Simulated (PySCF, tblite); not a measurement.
# C₅H₁₄OSeSi: geometry, infrared bands and NMR shifts

Aim: predict the infrared bands and NMR shifts of C₅H₁₄OSeSi (`CCO[C@@H](CC)[Se][SiH3]`).

The runs use tblite 0.8.0 and PySCF 2.14.0, with density-fitted response routines of our own; the level of theory stands in each step. All values are computed, except where a source is named. Atoms are numbered from 0 throughout.

### 1 The molecule as given

22 atoms, charge 0, multiplicity 1; geometry from: force field or distance geometry start.

Bonds of the start (Å): C0–C1 1.51, C1–O2 1.36, O2–C3 1.38, C3–C4 1.54, C4–C5 1.53, C3–Se6 1.94, Se6–Si7 2.30, C0–H8 1.11, C0–H9 1.13, C0–H10 1.11, C1–H11 1.13, C1–H12 1.12, C3–H13 1.11, C4–H14 1.10, C4–H15 1.10, C5–H16 1.09, C5–H17 1.12, C5–H18 1.10, Si7–H19 1.47, Si7–H20 1.46, Si7–H21 1.49.

### 2 Optimising the geometry with GFN2-xTB

What the job is given:

```
{"job": {"kind": "relax", "xc": "GFN2-xTB", "basis": "xTB"}, "charge": 0, "multiplicity": 1}
C      2.803900     0.888800    -0.507400
C      2.153300     0.446000     0.783900
O      0.795200     0.444300     0.779000
C      0.187100    -0.349800    -0.173200
C     -0.824500    -1.289800     0.508100
C     -1.516500    -2.201100    -0.510500
Se    -0.862800     0.805600    -1.325400
Si    -2.376600     1.889300     0.026800
H      2.437600     0.317800    -1.380100
H      2.553400     1.983900    -0.603400
H      3.899500     0.759000    -0.370500
H      2.481300     1.151300     1.605500
H      2.566000    -0.538900     1.134800
H      0.896600    -0.926800    -0.810600
H     -0.354800    -1.963600     1.235600
H     -1.604200    -0.675900     0.977100
H     -0.995100    -3.157600    -0.610400
H     -1.520800    -1.604400    -1.460700
H     -2.570900    -2.320200    -0.210200
H     -2.090700     3.332200     0.108100
H     -2.321800     1.272100     1.353900
H     -3.745600     1.757000    -0.551200
```

Started as:

```bash
$ OMP_NUM_THREADS=1 python probes_run.py task.json out
```

One launch serves the whole session: the jobs run in the order shown.

The log of the run:

```text
step      E/eV     max force
  0    -729.88614    2.575
  1    -730.10676    1.094
  2    -730.20865    0.591
  3    -730.26061    0.503
  4    -730.29739    0.429
  5    -730.32071    0.331
  6    -730.33650    0.303
  7    -730.34812    0.248
  8    -730.35764    0.227
  9    -730.36578    0.216
 10    -730.37188    0.150
 11    -730.37583    0.131
 12    -730.37917    0.146
 13    -730.38297    0.173
 14    -730.38646    0.155
 15    -730.38886    0.084
 16    -730.39059    0.089
 17    -730.39258    0.127
 18    -730.39560    0.207
 19    -730.39989    0.233
 20    -730.40500    0.170
 21    -730.41025    0.154
 22    -730.41572    0.160
 23    -730.42171    0.227
 24    -730.42761    0.214
 25    -730.43291    0.134
 26    -730.43822    0.207
 27    -730.44466    0.247
 28    -730.45227    0.277
 29    -730.45936    0.200
 30    -730.46486    0.152
 31    -730.46972    0.156
 32    -730.47192    0.286
 33    -730.47870    0.240
 34    -730.48365    0.133
 35    -730.49100    0.167
 36    -730.49511    0.192
 37    -730.49961    0.196
 38    -730.50324    0.130
 39    -730.50589    0.133
 40    -730.50811    0.136
 41    -730.51058    0.115
 42    -730.51271    0.105
 43    -730.51464    0.123
 44    -730.51630    0.131
 45    -730.51747    0.084
 46    -730.51838    0.078
 47    -730.51923    0.064
 48    -730.52088    0.110
 49    -730.52212    0.108
 50    -730.52387    0.076
 51    -730.52522    0.087
 52    -730.52673    0.092
 53    -730.52838    0.102
 54    -730.53024    0.092
 55    -730.53190    0.074
 56    -730.53325    0.066
 57    -730.53441    0.072
 58    -730.53572    0.072
 59    -730.53736    0.107
 60    -730.53934    0.106
 61    -730.54150    0.089
 62    -730.54362    0.095
 63    -730.54570    0.093
 64    -730.54783    0.115
 65    -730.55000    0.100
 66    -730.55214    0.111
 67    -730.55414    0.088
 68    -730.55597    0.113
 69    -730.55761    0.104
 70    -730.55894    0.072
 71    -730.55986    0.060
 72    -730.56050    0.064
 73    -730.56113    0.058
 74    -730.56182    0.060
 75    -730.56242    0.056
 76    -730.56284    0.056
 77    -730.56321    0.062
 78    -730.56366    0.060
 79    -730.56419    0.069
 80    -730.56471    0.080
 81    -730.56525    0.059
 82    -730.56590    0.062
 83    -730.56696    0.068
 84    -730.56801    0.085
 85    -730.56914    0.072
 86    -730.56996    0.058
 87    -730.57069    0.059
 88    -730.57150    0.074
 89    -730.57239    0.080
 90    -730.57328    0.063
 91    -730.57406    0.070
 92    -730.57462    0.059
 93    -730.57502    0.052
 94    -730.57540    0.036
 95    -730.57573    0.032
 96    -730.57593    0.029
 97    -730.57617    0.027
 98    -730.57635    0.024
 99    -730.57652    0.022
100    -730.57667    0.026
101    -730.57683    0.026
102    -730.57698    0.027
103    -730.57715    0.026
104    -730.57733    0.028
105    -730.57750    0.031
106    -730.57764    0.027
107    -730.57775    0.022
108    -730.57783    0.016
109    -730.57788    0.013
110    -730.57792    0.015
111    -730.57797    0.013
112    -730.57802    0.013
113    -730.57806    0.012
114    -730.57810    0.012
115    -730.57813    0.014
116    -730.57817    0.014
117    -730.57823    0.016
118    -730.57831    0.022
119    -730.57841    0.024
120    -730.57853    0.022
121    -730.57869    0.025
122    -730.57888    0.031
123    -730.57909    0.028
124    -730.57925    0.030
125    -730.57936    0.025
126    -730.57944    0.021
127    -730.57952    0.021
128    -730.57958    0.015
129    -730.57962    0.013
130    -730.57964    0.015
131    -730.57966    0.015
132    -730.57969    0.015
133    -730.57971    0.009
```

The steps of the relaxation: (not every step is listed)

| step | energy from step 0 (eV) | largest force (eV/Å) |
| --- | --- | --- |
| 0 | 0.0000 | 2.5746 |
| 1 | -0.2206 | 1.0939 |
| 2 | -0.3225 | 0.5907 |
| 3 | -0.3745 | 0.5031 |
| 4 | -0.4112 | 0.4292 |
| 5 | -0.4346 | 0.3314 |
| 6 | -0.4504 | 0.3026 |
| 7 | -0.4620 | 0.2475 |
| 8 | -0.4715 | 0.2265 |
| 20 | -0.5189 | 0.1704 |
| 32 | -0.5858 | 0.2862 |
| 44 | -0.6302 | 0.1313 |
| 56 | -0.6471 | 0.0660 |
| 68 | -0.6698 | 0.1127 |
| 80 | -0.6786 | 0.0804 |
| 92 | -0.6885 | 0.0590 |
| 104 | -0.6912 | 0.0276 |
| 116 | -0.6920 | 0.0145 |
| 128 | -0.6934 | 0.0153 |
| 129 | -0.6935 | 0.0127 |
| 130 | -0.6935 | 0.0145 |
| 131 | -0.6935 | 0.0153 |
| 132 | -0.6936 | 0.0147 |
| 133 | -0.6936 | 0.0085 |

Distances of close pairs at the start and the end, largest changes first:

| bond | before (Å) | after (Å) | change (Å) |
| --- | --- | --- | --- |
| C3–Se6 | 1.940 | 2.034 | +0.094 |
| C1–O2 | 1.358 | 1.416 | +0.058 |
| C0–H9 | 1.127 | 1.088 | -0.040 |
| C1–H11 | 1.131 | 1.094 | -0.038 |
| C5–H17 | 1.122 | 1.089 | -0.033 |
| Si7–H21 | 1.492 | 1.463 | -0.029 |
| Se6–Si7 | 2.301 | 2.274 | -0.027 |
| C0–H10 | 1.112 | 1.087 | -0.025 |

The end geometry stands in the next job.

### 3 Harmonic vibrations with GFN2-xTB

What the job is given:

```
{"job": {"kind": "ir", "xc": "GFN2-xTB", "basis": "xTB"}, "charge": 0, "multiplicity": 1}
C      2.475325     1.355949    -0.292442
C      2.101079     0.325429     0.765790
O      0.708383     0.105041     0.900707
C      0.079313    -0.608740    -0.098211
C     -1.040149    -1.449607     0.502540
C     -1.657172    -2.409641    -0.501674
Se    -0.671142     0.643905    -1.514538
Si    -1.760756     2.078415    -0.127096
H      2.237335     0.993483    -1.290328
H      1.931891     2.282205    -0.120891
H      3.542429     1.554775    -0.240851
H      2.412250     0.673164     1.755045
H      2.601444    -0.630381     0.553047
H      0.782929    -1.238647    -0.659540
H     -0.609016    -2.008325     1.338127
H     -1.801707    -0.782161     0.912386
H     -0.912234    -3.113855    -0.866567
H     -2.056288    -1.863466    -1.354823
H     -2.467079    -2.968417    -0.039770
H     -1.646753     3.383173    -0.767374
H     -1.100749     2.034161     1.168962
H     -3.159745     1.662927    -0.023348
```

The log of the run:

```text
mode    cm-1     km/mol
  1      32.4      1.44
  2      49.9      0.74
  3      67.9      0.30
  4      88.0      0.21
  5     107.2      0.89
  6     118.9      3.71
  7     179.7      0.08
  8     203.8      0.88
  9     233.2      0.48
 10     248.7      1.22
 11     291.6      1.50
 12     353.3      1.34
 13     377.6     32.77
 14     428.2      2.06
 15     493.3     26.30
 16     524.6     23.77
 17     534.5     28.14
 18     561.8     10.12
 19     740.9    438.62
 20     764.8    328.43
 21     777.8    190.68
 22     823.3     14.93
 23     825.7     18.93
 24     911.5     20.89
 25     931.2     26.71
 26    1035.4     50.12
 27    1050.3     10.15
 28    1081.4      8.71
 29    1100.2     51.98
 30    1106.0     41.55
 31    1127.9    182.57
 32    1156.9     34.61
 33    1197.5     25.36
 34    1237.8     22.69
 35    1261.7      8.32
 36    1294.9      8.14
 37    1333.6     12.27
 38    1342.1      4.91
 39    1401.1     14.10
 40    1414.1      7.74
 41    1462.7      0.60
 42    1479.9      3.30
 43    1482.2      6.74
 44    1491.1     13.69
 45    1492.1      1.12
 46    1495.8      3.10
 47    2259.0    246.60
 48    2306.7    206.08
 49    2333.6    187.90
 50    2866.3     22.68
 51    2877.8     57.08
 52    2954.1     37.50
 53    2959.9     24.53
 54    2975.6     22.00
 55    3021.7     34.46
 56    3031.8     18.59
 57    3032.0     34.10
 58    3041.0     19.42
 59    3042.6     27.93
 60    3044.9     39.64
```

Which atoms move in the most intense modes:

| cm⁻¹ | km/mol | atoms |
| --- | --- | --- |
| 741 | 438.6 | H19 42 %, H20 39 %, H21 13 % |
| 765 | 328.4 | H20 43 %, H21 27 %, H19 26 % |
| 778 | 190.7 | H21 54 %, H19 27 %, H20 15 % |
| 1128 | 182.6 | O2 32 %, C3 20 %, C1 18 % |
| 2259 | 246.6 | H21 97 % |
| 2307 | 206.1 | H19 96 % |
| 2334 | 187.9 | H20 96 % |
| 2878 | 57.1 | H12 93 % |

### 4 Shielding tensors: PBE0/pcSseg-1

Same as in step 3 but for these lines:

```diff
@@ -1,2 +1,2 @@
-{"job": {"kind": "ir", "xc": "GFN2-xTB", "basis": "xTB"}, "charge": 0, "multiplicity": 1}
+{"job": {"kind": "nmr", "xc": "PBE0", "basis": "pcSseg-1"}, "charge": 0, "multiplicity": 1}
 C      2.475325     1.355949    -0.292442
```

Method: GIAO PBE0/pcSseg-1 NMR shielding, non-relativistic, gas phase.

The log of the run:

```text
coarse grid: 79432 points
cycle   1  E = -2964.1167883295  dE = -3.740e-01  |g| = 8.720e-01  |ddm| = 4.133e+00
cycle   2  E = -2964.0701312901  dE =  4.666e-02  |g| = 8.745e-01  |ddm| = 1.155e+00
cycle   3  E = -2964.1908811704  dE = -1.207e-01  |g| = 2.481e-01  |ddm| = 8.559e-01
cycle   4  E = -2964.2008672367  dE = -9.986e-03  |g| = 5.725e-02  |ddm| = 2.261e-01
cycle   5  E = -2964.2015747655  dE = -7.075e-04  |g| = 1.721e-02  |ddm| = 6.282e-02
cycle   6  E = -2964.2016301006  dE = -5.534e-05  |g| = 3.823e-03  |ddm| = 1.546e-02
cycle   7  E = -2964.2016327397  dE = -2.639e-06  |g| = 1.570e-03  |ddm| = 4.951e-03
final grid: 167456 points
cycle   8  E = -2964.2015738238  dE =  8.555e-07  |g| = 2.440e-03  |ddm| = 4.706e-03
cycle   9  E = -2964.2015712767  dE =  2.547e-06  |g| = 3.948e-03  |ddm| = 6.593e-03
cycle  10  E = -2964.2015754720  dE = -4.195e-06  |g| = 2.131e-04  |ddm| = 4.054e-03
cycle  11  E = -2964.2015754802  dE = -8.271e-09  |g| = 4.039e-05  |ddm| = 1.808e-04
cycle  12  E = -2964.2015754805  dE = -2.910e-10  |g| = 7.138e-06  |ddm| = 3.603e-05
converged SCF energy = -2964.2015754805

GIAO shielding tensors (ppm)
atom      isotropic    diamagn.    paramagn.     s11        s22        s33       span
  0 C      167.205     249.347     -82.142    154.451    171.654    175.510     21.059
  1 C      113.644     243.301    -129.657     82.059     90.760    168.113     86.055
  2 O      249.795     402.055    -152.260    222.258    248.333    278.795     56.537
  3 C       88.548     247.329    -158.780     51.708     84.432    129.506     77.798
  4 C      147.804     248.210    -100.406    130.647    143.895    168.871     38.224
  5 C      174.358     247.400     -73.042    165.963    169.337    187.773     21.810
  6 Se    1818.211    3004.776   -1186.565   1306.238   1546.172   2602.223   1295.985
  7 Si     423.433     880.748    -457.315    386.681    422.198    461.420     74.739
  8 H       29.186      31.838      -2.652     23.548     31.312     32.698      9.150
  9 H       30.370      31.132      -0.762     26.028     30.741     34.342      8.314
 10 H       30.894      27.802       3.092     26.717     27.431     38.532     11.815
 11 H       27.451      29.748      -2.297     21.849     26.707     33.797     11.948
 12 H       28.003      30.796      -2.793     22.436     27.996     33.578     11.141
 13 H       27.374      34.495      -7.121     23.997     27.378     30.747      6.751
 14 H       29.744      31.913      -2.169     24.548     28.775     35.909     11.362
 15 H       30.072      33.096      -3.024     25.627     31.300     33.289      7.661
 16 H       31.106      29.803       1.304     26.573     28.647     38.099     11.526
 17 H       29.842      30.639      -0.798     23.829     32.361     33.335      9.506
 18 H       30.607      27.628       2.979     25.874     27.198     38.749     12.876
 19 H       27.336      29.306      -1.969     22.753     25.077     34.178     11.425
 20 H       26.671      30.996      -4.325     22.421     26.594     30.998      8.577
 21 H       27.112      29.540      -2.428     22.080     25.131     34.125     12.045
```

Wall time 93 s (1 thread of Arm Neoverse V1, shared host); peak memory 1.1 GiB.

The references, computed at this level on geometries of the same kind, shield at (ppm): 1H TMS 31.72, 13C TMS 186.9, 29Si TMS 349.2, 17O H2O 336.1, 77Se Me2Se 1758. Their shielding less the atom's gives the shift. The references are single molecules in the gas phase, so shifts against H2O, NH3, PH3, H3PO4 or CFCl3 are not on the usual liquid scales and can be off by tens of ppm. Atoms listed in one row are averaged.

| atoms | environment | σ (ppm) | δ (ppm) |
| --- | --- | --- | --- |
| C3 | sp3 CH bonded to O and Se | 88.5 | 98.4 |
| C1 | sp3 CH2 bonded to O | 113.6 | 73.3 |
| C4 | sp3 CH2 | 147.8 | 39.1 |
| C0 | methyl carbon | 167.2 | 19.7 |
| C5 | methyl carbon | 174.4 | 12.6 |
| H19, H20, H21 | hydrogen on a silicon bonded to Se | 27.04 | 4.68 |
| H13 | hydrogen on an sp3 CH bonded to O and Se | 27.37 | 4.34 |
| H11 | hydrogen on an sp3 CH2 bonded to O | 27.45 | 4.27 |
| H12 | hydrogen on an sp3 CH2 bonded to O | 28.00 | 3.71 |
| H14 | hydrogen on an sp3 CH2 | 29.74 | 1.97 |
| H15 | hydrogen on an sp3 CH2 | 30.07 | 1.64 |
| H8, H9, H10 | hydrogen on a methyl carbon | 30.15 | 1.57 |
| H16, H17, H18 | hydrogen on a methyl carbon | 30.52 | 1.20 |
| O2 | ether oxygen | 249.8 | 86.3 |
| Se6 | selenium bonded to C, Si | 1818 | -60 |
| Si7 | silicon bonded to Se, 3 H | 423.4 | -74.3 |

The run also stored atomic charges by several schemes (e):

| atoms | Mulliken | IAO | Hirshfeld | ESP fit |
| --- | --- | --- | --- | --- |
| C0 | -0.30 | -0.43 | -0.13 | -0.33 |
| C1 | 0.01 | -0.05 | 0.01 | 0.43 |
| O2 | -0.48 | -0.37 | -0.12 | -0.49 |
| C3 | -0.02 | 0.02 | 0.05 | 0.24 |
| C4 | -0.19 | -0.25 | -0.08 | -0.13 |
| C5 | -0.28 | -0.42 | -0.12 | -0.14 |
| Se6 | -0.38 | -0.19 | -0.06 | -0.30 |
| Si7 | 0.46 | 0.47 | 0.26 | 0.37 |

Mayer bond orders: C0–C1 1.06, C1–O2 0.91, O2–C3 0.94, C3–C4 0.98, C4–C5 1.05, C3–Se6 0.97, Se6–Si7 0.93.

Orbitals, density, ELF and potential are computed afterwards from the orbital file.

Frontier orbitals at PBE0/pcSseg-1, with the share of their density that lies nearest to each atom:

| orbital | energy (eV) | lies on |
| --- | --- | --- |
| HOMO | -6.30 | Se6 74 % |
| LUMO | 0.05 | Se6 32 %; C3 19 %; Si7 9 % |

ELF in a plane through or near 6 of the atoms.

Ten even steps from ' ' (0.00) to '@' (1.00):
```
                                                        
                                                        
                    --##%%**                            
                  --@@@@@@@@++..::====..                
                  ==@@@@@@@@**==##@@@@++                
                    ++%%%%--  ::##%%%%==                
                      ..--....--==::                    
            **%%==    ::++%%%%##++::                    
          --@@@@@@**  ::++++==++==::                    
          ..%%@@@@**    ..++%%**::    ==++::            
      --@@@@%%--++++..  ..++::====::++********++..      
      ##@@@@@@##==**::  ..##%%**--::++----##@@%%--      
      ::@@@@%%::  ::==..  @@@@%%    %%@@@@++--::        
                  **@@==  ::##::    %%@@@@++            
                  ==**::            --**++..            
                                                        
                                                        
                                                        
                                                        
                                                        
```
The map spans 12.7 Å across and 12.7 Å up, centred on the molecule. Atoms in the plane (x, y in Å): C0 (-2.8, -0.4), C5 (2.8, -0.9), H9 (-2.9, 0.7), H10 (-3.7, -0.9), H13 (0.2, -1.4), H19 (-0.7, 3.7).

On the surface of density 0.002 e/bohr³ the electrostatic potential runs from -1.00 V near O2 to 0.94 V near H13.

### 5 Summary of results

| quantity | value |
| --- | --- |
| strongest single infrared mode (GFN2-xTB) | 741 cm⁻¹, 439 km/mol |
| zero-point energy (GFN2-xTB) | 110.7 kcal/mol |
| 13C shifts against TMS (PBE0/pcSseg-1) | 98.4, 73.3, 39.1, 19.7, 12.6 ppm |
| 1H shifts against TMS (PBE0/pcSseg-1, means over atoms taken as alike) | 4.68, 4.34, 4.27, 3.71, 1.97, 1.64, 1.57, 1.20 ppm |
| 17O shifts against H2O (PBE0/pcSseg-1) | 86.3 ppm |
| 77Se shifts against Me2Se (PBE0/pcSseg-1) | -60 ppm |
| 29Si shifts against TMS (PBE0/pcSseg-1) | -74.3 ppm |
| surface potential, least and greatest | -1.00 V and 0.94 V |

Over 133 steps the energy fell by 0.694 eV; of the close pairs, C3–Se6 changed most, 1.940 to 2.034 Å. All 60 modes are real, so the xTB geometry is a minimum. The strongest single mode, at 741 cm⁻¹, moves mainly H19 and H20. Unscaled tight-binding wavenumbers are off by several per cent, some by more. Its intensities can rank the bands wrongly. At PBE0/pcSseg-1: Shielding is most anisotropic at Se6 (span 1296 ppm, paramagnetic term -1187 ppm). Spin-orbit coupling is left out, which matters for shieldings and couplings at and beside the heavy atoms.
